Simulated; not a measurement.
# MnAu2: a trial structure relaxed, part 4 of 4

Aim: relax MnAu2 from this start, AlB2 type (P6/mmm, No. 191), and see where it ends.

DFT PBE, scalar-relativistic, plane waves, PAW.

## Step 6: Variant: dispersion d4, hubbard.sites [{species: Mn, l: d, u_eff: 3.0}], hubbard.double_counting fll, eigensolver.kind davidson

Contents of input.yaml:

```yaml
crystal:
  lattice:
    - [4.6591843199, 0.0, 0.0]
    - [-2.32959216, 4.0349719819, 0.0]
    - [0.0, 0.0, 2.8051921041]
  atoms:
    - { symbol: Mn, position: [0.0, 0.0, 0.0], spin: 4.35 }
    - { symbol: Au, position: [0.3333333333, 0.6666666667, 0.5] }
    - { symbol: Au, position: [0.6666666667, 0.3333333333, 0.5] }
basis:
  ecutwfc: 420
kpoints:
  mp_grid: { grid: [12, 12, 16] }
hamiltonian:
  xc: pbe
  dispersion: d4
  hubbard: { sites: [{ species: Mn, l: d, u_eff: 3.0 }], double_counting: fll }
scf:
  occupations: { method: gaussian, width: 0.1 }
  eigensolver: { kind: davidson }
output:
  forces: true
  eigenvalues: true
  stress: true
magnetization:
  spin_polarized: true
```

Command:

```
dft run input.yaml --threads 1 --pin off --max-ram 2560MiB --backend cpu --events-out ev --progress --plain --runs-dir out
```

Log:

```text
Warning: RAYON_NUM_THREADS=1 ignored (pool sized by the plan → 1); use --threads N
Mn: projections on atomic orbitals take those of the free atom [Ne] 3s2 3p6 3d5 4s2, of charge +0.00 (hamiltonian.pseudopotentials.projection_atoms); the dataset's partial waves leave at most 9.0e-7 of an orbital's norm unspanned inside its sphere
Au: projections on atomic orbitals take those of the free atom [Kr 4d10 4f14] 5s2 5p6 5d10 6s1, of charge +0.00 (hamiltonian.pseudopotentials.projection_atoms); the dataset's partial waves leave at most 9.9e-5 of an orbital's norm unspanned inside its sphere
Engine: dft, x86_64-unknown-linux-gnu
Pseudopotentials: kind: paw
Pseudopotential: Mn, paw, valence charge 15, recommended cutoff 420 eV (normal), Mn.paw
Pseudopotential: Au, paw, valence charge 19, recommended cutoff 420 eV (normal), Au.paw
Functional definition: PBE
  parameter kappa = 0.804
  parameter beta = 0.06672455060314922
  exchange = pbe_x(kappa = kappa, mu = beta*pi^2/3)
  correlation = pbe_c(beta = beta)
davidson cushion auto → off  (block headroom 6 ≥ Hubbard manifold empty extent 3; pin scf.eigensolver.cushion to override)
Crystal: 3 atoms, lattice volume = 52.737 Å³
Basis set: ecut = 420 eV, 1035 PW (Γ), exchange–correlation on 64×64×40 points (8 copies of the dense FFT grid, shifted against one another)
Bands: 35, of which v1, the nominal top of the filled ones, is band 27 counted from 1 (26 counted from 0)
Symmetry: 24 space group operations
Space group: P6/mmm (ITA 191), of the structure as read, at distance tolerance 3.8e-5 Å
Magnetic group: BNS 191.233 (UNI 1463), of the structure as read, at distance tolerance 3.8e-5 Å
k-points: 171 of 2304
Non-local potential: Mn, projectors of the file, l = 0: 3, l = 1: 2, l = 2: 3, l = 3: 1
Non-local potential: Au, projectors of the file, l = 0: 3, l = 1: 2, l = 2: 2, l = 3: 1
PAW form: soft (Blöchl's): semilocal exchange-correlation on the pseudo side does not see the compensation charge
PAW one-centre angular grid: Mn, 590 points (default); XC on 64 Gauss nodes
PAW one-centre angular grid: Au, 590 points (default); XC on 64 Gauss nodes
Initial density: superposition of atomic densities (chi_scale 0.1, normalization cell, long waves kept (reshape's long-wave potential 0.00 eV rms))
Starting moments: Σ|m| = 4.35 μB on 1 of 3 sites
Initial wavefunctions: pseudopotential atomic-orbital guess
Functional: x = pbe(κ = 0.804, μ = 0.2195149727645171), c = pbe(β = 0.06672455060314922)
SCF iter   1: F=—  HF=-30210.207950 eV  |F-HF|=—  |Δ(HF+E_count)|=         —  Δρ=4.30e-1 (↑1.45e-1 ↓4.30e-1)  dr2=2.42e2  dr2_m=1.43e1  M=1.011 μB ∫|m|=1.071 μB  β_m=0.30  ethr=1.00e-1  ⟨swp⟩=5.5  Hψ=34613  notcnv=0
preconditioner: auto → Kerker (q_TF=auto, 2.731 Å⁻¹)  [metal: Δε(μ)=0.003 eV  Ē_g=8.917 eV  σ=0.100 eV  W_gap=0.02  n_scr=26 (ndim 8)  ℏωp=27.5 eV  f_vac=0.000  D(μ)=5.75/eV (n_scr^D=68)]
spin=Collinear: Kerker preconditioning applied to the charge; magnetization (m = ρ↑ − ρ↓) channel mixes plain (no charge-response kernel on spin).
SCF iter   2: F=—  HF=-30200.204251 eV  |F-HF|=—  |Δ(HF+E_count)|=    1.00e1  Δρ=1.16e-1 (↑9.52e-2 ↓1.16e-1)  dr2=1.49e1  dr2_m=3.76e-1  M=4.158 μB ∫|m|=4.246 μB  β_m=1.00  ethr=1.00e-1  ⟨swp⟩=3.4  Hψ=27942  notcnv=0  defer=11
SCF iter   3: F=—  HF=-30198.073976 eV  |F-HF|=—  |Δ(HF+E_count)|=    2.13e0  Δρ=7.14e-2 (↑2.10e-2 ↓7.14e-2)  dr2=2.56e0  dr2_m=4.09e-1  M=4.492 μB ∫|m|=4.675 μB  β_m=1.00  ethr=2.81e-2  ⟨swp⟩=3.0  Hψ=26201  notcnv=0  defer=3
SCF iter   4: F=—  HF=-30197.708300 eV  |F-HF|=—  |Δ(HF+E_count)|=   3.66e-1  Δρ=2.33e-2 (↑2.33e-2 ↓8.46e-3)  dr2=4.47e-1  dr2_m=7.34e-2  M=4.380 μB ∫|m|=4.595 μB  β_m=1.00  ethr=4.82e-3  ⟨swp⟩=4.0  Hψ=31911  notcnv=0  defer=7
iter 5 solved again at ethr=8.22e-5 eV; its pass at ethr=8.44e-4 eV (dr2=4.36e-2 eV) is discarded
SCF iter   5: F=—  HF=-30197.817690 eV  |F-HF|=—  |Δ(HF+E_count)|=   1.09e-1  Δρ=9.46e-3 (↑9.46e-3 ↓6.29e-3)  dr2=4.31e-2  dr2_m=2.17e-2  M=4.441 μB ∫|m|=4.668 μB  β_m=1.00  ethr=8.22e-5  ⟨swp⟩=2.0  Hψ=46637  notcnv=0  defer=3
SCF iter   6: F=—  HF=-30197.967121 eV  |F-HF|=—  |Δ(HF+E_count)|=   1.49e-1  Δρ=1.09e-2 (↑5.48e-3 ↓1.09e-2)  dr2=1.60e-1  dr2_m=6.42e-3  M=4.580 μB ∫|m|=4.778 μB  β_m=1.00  ethr=8.14e-5  ⟨swp⟩=3.3  Hψ=30828  notcnv=0  defer=7
SCF iter   7: F=—  HF=-30198.033649 eV  |F-HF|=—  |Δ(HF+E_count)|=   6.65e-2  Δρ=4.11e-3 (↑1.59e-3 ↓4.11e-3)  dr2=2.16e-2  dr2_m=1.77e-3  M=4.601 μB ∫|m|=4.797 μB  β_m=0.30  ethr=8.14e-5  ⟨swp⟩=3.2  Hψ=28602  notcnv=0  defer=2
Mixer restart at iter 7: flushing history
spin-set hold released at iteration 7 (site moments contracting): the magnetisation degrees of freedom join the quasi-Newton model from the next iteration; the mixer history was flushed
SCF iter   8: F=—  HF=-30198.091960 eV  |F-HF|=—  |Δ(HF+E_count)|=   5.83e-2  Δρ=3.45e-3 (↑2.20e-3 ↓3.45e-3)  dr2=9.86e-3  dr2_m=2.98e-3  M=4.615 μB ∫|m|=4.808 μB  β_m=0.65  ethr=4.08e-5  ⟨swp⟩=2.5  Hψ=21807  notcnv=0
SCF iter   9: F=—  HF=-30198.155028 eV  |F-HF|=—  |Δ(HF+E_count)|=   6.31e-2  Δρ=2.15e-3 (↑5.89e-4 ↓2.15e-3)  dr2=5.14e-3  dr2_m=5.69e-4  M=4.671 μB ∫|m|=4.850 μB  β_m=0.63  ethr=1.86e-5  ⟨swp⟩=3.1  Hψ=26545  notcnv=0
SCF iter  10: F=—  HF=-30198.154045 eV  |F-HF|=—  |Δ(HF+E_count)|=   9.84e-4  Δρ=1.00e-3 (↑1.00e-3 ↓5.69e-4)  dr2=5.97e-4  dr2_m=1.99e-4  M=4.667 μB ∫|m|=4.848 μB  β_m=0.81  ethr=9.70e-6  ⟨swp⟩=2.7  Hψ=24395  notcnv=0  defer=1
SCF iter  11: F=—  HF=-30198.154112 eV  |F-HF|=—  |Δ(HF+E_count)|=   6.77e-5  Δρ=1.43e-4 (↑1.25e-4 ↓1.43e-4)  dr2=7.13e-5  dr2_m=4.62e-7  M=4.666 μB ∫|m|=4.847 μB  β_m=0.91  ethr=1.13e-6  ⟨swp⟩=2.9  Hψ=23181  notcnv=0
SCF iter  12: F=—  HF=-30198.154105 eV  |F-HF|=—  |Δ(HF+E_count)|=   7.58e-6  Δρ=3.69e-5 (↑3.69e-5 ↓3.23e-5)  dr2=3.93e-6  dr2_m=1.47e-7  M=4.665 μB ∫|m|=4.846 μB  β_m=0.95  ethr=1.35e-7  ⟨swp⟩=2.7  Hψ=21863  notcnv=0
SCF iter  13: F=-30198.154105 eV  HF=-30198.154105 eV  |F-HF|=2.13e-8  |Δ(HF+E_count)|=   1.65e-8  Δρ=8.54e-6 (↑8.54e-6 ↓8.15e-6)  dr2=6.77e-8  dr2_m=1.10e-8  M=4.664 μB ∫|m|=4.846 μB  ethr=7.42e-9  ⟨swp⟩=3.3  Hψ=24344  notcnv=0
WARN: dispersion: an atom stands within reach of a switch of its C6 between two reference coordination numbers of its element: through that C6 alone, e_disp changes by 0.025 eV or more while the distances to its neighbours run over a stretch of 0.05 Å that contains this geometry (sites counted from 0 in the run's list of atoms or, in a supercell that it derives, in that cell's: here a list of 3) — site 0 (Mn): coordination number 4.742 (about 3.92 to 5.57 with every neighbour 0.05 Å farther or nearer), switch near 5.119 between the references 1.459 (weight 1.00) and 8.780 (weight 0.00), e_disp changing by some 0.23 eV. This is how the published method behaves, and the energy and the forces stay consistent. Where you compare this geometry's total energy with another's, compare their components.e_disp too, and, where the geometries are yours to choose, keep both on one side of the switch, which a site's coordination number tells: a relaxation that ends in reach of it can search the other side under relax.adjacent_minimum: search, except where no move that the cell, the constraints and the symmetry allow carries the atom there
SCF 1 converged in 13 iterations: F = -30198.154105 eV  dr2 = 6.77e-8
  Residual-converged pass: ⟨swp⟩=3.1  Hψ=28286  notcnv=0  max |occ|·‖R‖ = 6.6e-6 eV (tolerance 6.7e-6 eV)  dr2=6.62e-8  dr2_m=9.84e-9  dr2_onsite=2.19e-8  max |Δocc| = 4.0e-9
the search or the solves at the SCF's close seem to have found levels that the self-consistency loop had missed (the run counts 1). By its estimate they hold under 1e-12 electrons; where the run keeps them, the occupations were computed again with them
SCF converged after 13 iterations
Magnetization: 4.6640 μB (28.8320 up, 24.1680 down)
Absolute magnetization: 4.8472 μB (∫|ρ↑−ρ↓|, with the PAW one-centre terms)
Spin contamination: 0.1880 ħ² per cell (⟨S²⟩ above its minimum at these occupations)
Per-site moments (μB) at R_I (Å): [(4.442859337906002, 1.15714174294125), (0.04587347971713216, 1.1096172950290344), (0.04587347971713209, 1.1096172950290344)]
Free energy (F): -30198.154105 eV
Harris-Foulkes:  -30198.154105 eV  (|F-HF|=2.13e-8)
Internal energy: -30198.145578 eV  (E = F + TS)
E sigma→0 (E₀):  -30198.149841 eV
Entropy (-TS):   -0.008527 eV (-2.842 meV/atom)
Fermi energy:    17.720919 eV
--- Per-component energies (eV) ---
  E_band       = -756.961460
  E_kinetic    = 1506.335676
  E_local      = -5679.929817  (includes V_loc(G=0)·N_el)
  E_nonlocal   = 397.019470
  E_hartree    = 2374.030983
  E_xc         = -567.654595
  E_vxc        = -693.196989  (∫ρ·V_xc dr)
  E_hubbard    = 0.576570  (on-site DFT+U / exact-exchange correction)
  E_vhub       = -6.857563  (the Hubbard potential's part of the band-sum identity)
  E_paw        = -20717.900077  (= ΣΔE_a)
  E_vpaw       = -1028.392582  (= ΣTr[D̂ρ^β])
  E_aug_tail   = 0.002820  (compensation charges beyond the density's cutoff)
  E_ewald      = -7508.917335
  E_disp       = -1.709273  (pairwise vdW)
  E_smearing   = -0.008527  (= −TS)
  E_closure    = -0.000000  (closes the sum)
  Σ components = -30198.154105   (vs F -30198.154105, Δ=0.00e0)
--- Forces (eV/Å), atoms counted from 1 ---
  atom   1  Mn     0.00000000    -0.00000000     0.00000000
  atom   2  Au    -0.00000000    -0.00000000     0.00000000
  atom   3  Au     0.00000000     0.00000000     0.00000000
  max |Σ_I F_I| component: 1.85e-17 eV/Å
--- Stress (GPa, compression-positive) ---
       -0.162936       0.000000      -0.000000
        0.000000      -0.162936      -0.000000
       -0.000000      -0.000000       1.593554
  P = ⅓ Tr σ = 0.4226 GPa (4.226 kbar)
--- Band table (eV; the first three rows and the last of 342) ---
  k-point 0 ↑: bands = ["-88.0899", "-88.0722", "-64.9129", "-39.6252", "-39.6252", "-39.4492", "-39.4492", "-39.4397", "-39.4079", "-33.6377", "-33.6140", "-33.6140", "8.2555", "10.7617", "11.9697", "12.0820", "12.0986", "12.0986", "12.5112", "12.5112", "12.8772", "12.8772", "12.9549", "12.9549", "13.9124", "13.9124", "15.1105", "15.1105", "20.7355", "21.2459", "21.4665", "21.4665", "22.1409", "22.1409", "28.4641"]
  k-point 1 ↑: bands = ["-88.0897", "-88.0720", "-64.9124", "-39.6246", "-39.6246", "-39.4487", "-39.4487", "-39.4459", "-39.4138", "-33.6419", "-33.6137", "-33.6137", "8.3437", "10.8314", "12.0630", "12.0630", "12.0935", "12.1415", "12.3852", "12.3852", "12.8850", "12.8850", "13.0659", "13.0659", "13.8837", "13.8837", "15.0547", "15.0547", "20.7598", "21.2753", "21.5846", "21.5846", "22.2312", "22.2312", "27.7702"]
  k-point 2 ↑: bands = ["-88.0890", "-88.0713", "-64.9110", "-39.6228", "-39.6228", "-39.4635", "-39.4474", "-39.4474", "-39.4307", "-33.6537", "-33.6126", "-33.6126", "8.5994", "11.0319", "11.9562", "11.9562", "12.1540", "12.1540", "12.3219", "12.4570", "12.9080", "12.9080", "13.2514", "13.2514", "13.8155", "13.8155", "14.9060", "14.9060", "20.8379", "21.3656", "21.9178", "21.9178", "22.4899", "22.4899", "26.2830"]
  k-point 170 ↓: bands = ["-88.0321", "-88.0321", "-60.1065", "-39.5779", "-39.5291", "-39.5291", "-39.4738", "-39.4738", "-39.3697", "-29.0485", "-28.8941", "-28.8941", "11.0761", "11.7002", "12.2032", "12.2032", "12.3402", "12.3402", "13.9398", "14.6008", "14.6008", "15.5738", "17.7987", "17.7987", "17.9452", "18.5099", "18.5099", "20.3356", "20.9292", "20.9292", "21.4208", "21.4208", "23.6810", "29.1140", "29.6276"]
Occupation matrices written to <dir>
```

Run time: 57 s. Hardware: 1 thread of Intel Xeon Platinum 8488C (Sapphire Rapids), shared host; peak memory 0.8 GiB.

```tsv
run	ending	energy change	pressure (GPa)	gap (eV)	abs. moment (μB)	force (eV/Å)	cycles	time
step 5	converged	0	0.0	0.00	4.42	0.00	-	2.9 min
variant	converged	-303.3 meV/atom (U changed: no physical gain or loss) (offset of the dispersion model)	0.4	0.00	4.85	0.00	13	57 s
```

Changing the dispersion term, Hubbard U and solver moves the energy by -303.3 meV/atom, and the pressure goes from 0.0 to 0.4 GPa and the absolute moment goes from 4.42 to 4.85 μB. The U term adds an energy of its own, so the shift says nothing about which run is better.

## Step 7: Results

The summary covers parts 1 to 4. Changes of volume or cell count from the first structure of part 1.

Formation energies count from the elements, computed with the same settings in runs not shown here.

```
                          quantity                                                                       value
                              cell  a = 4.659 Å, b = 4.659 Å, c = 2.805 Å, α = 90.00°, β = 90.00°, γ = 120.00°
                       space group                                                            P6/mmm (No. 191)
                            volume                                                               17.58 Å³/atom
                   gap on the mesh                                                                none (metal)
formation energy from the elements                                                              +0.091 eV/atom
                    largest moment                                                                     4.02 μB
```

What this shows: The space group stayed P6/mmm, and from the first guess the volume went from 16.24 to 17.58 Å³/atom. The formation energy of +0.09 eV/atom is positive, so the elements lie lower than this structure; another structure of the compound can lie lower. The runs treat Au without spin-orbit coupling.
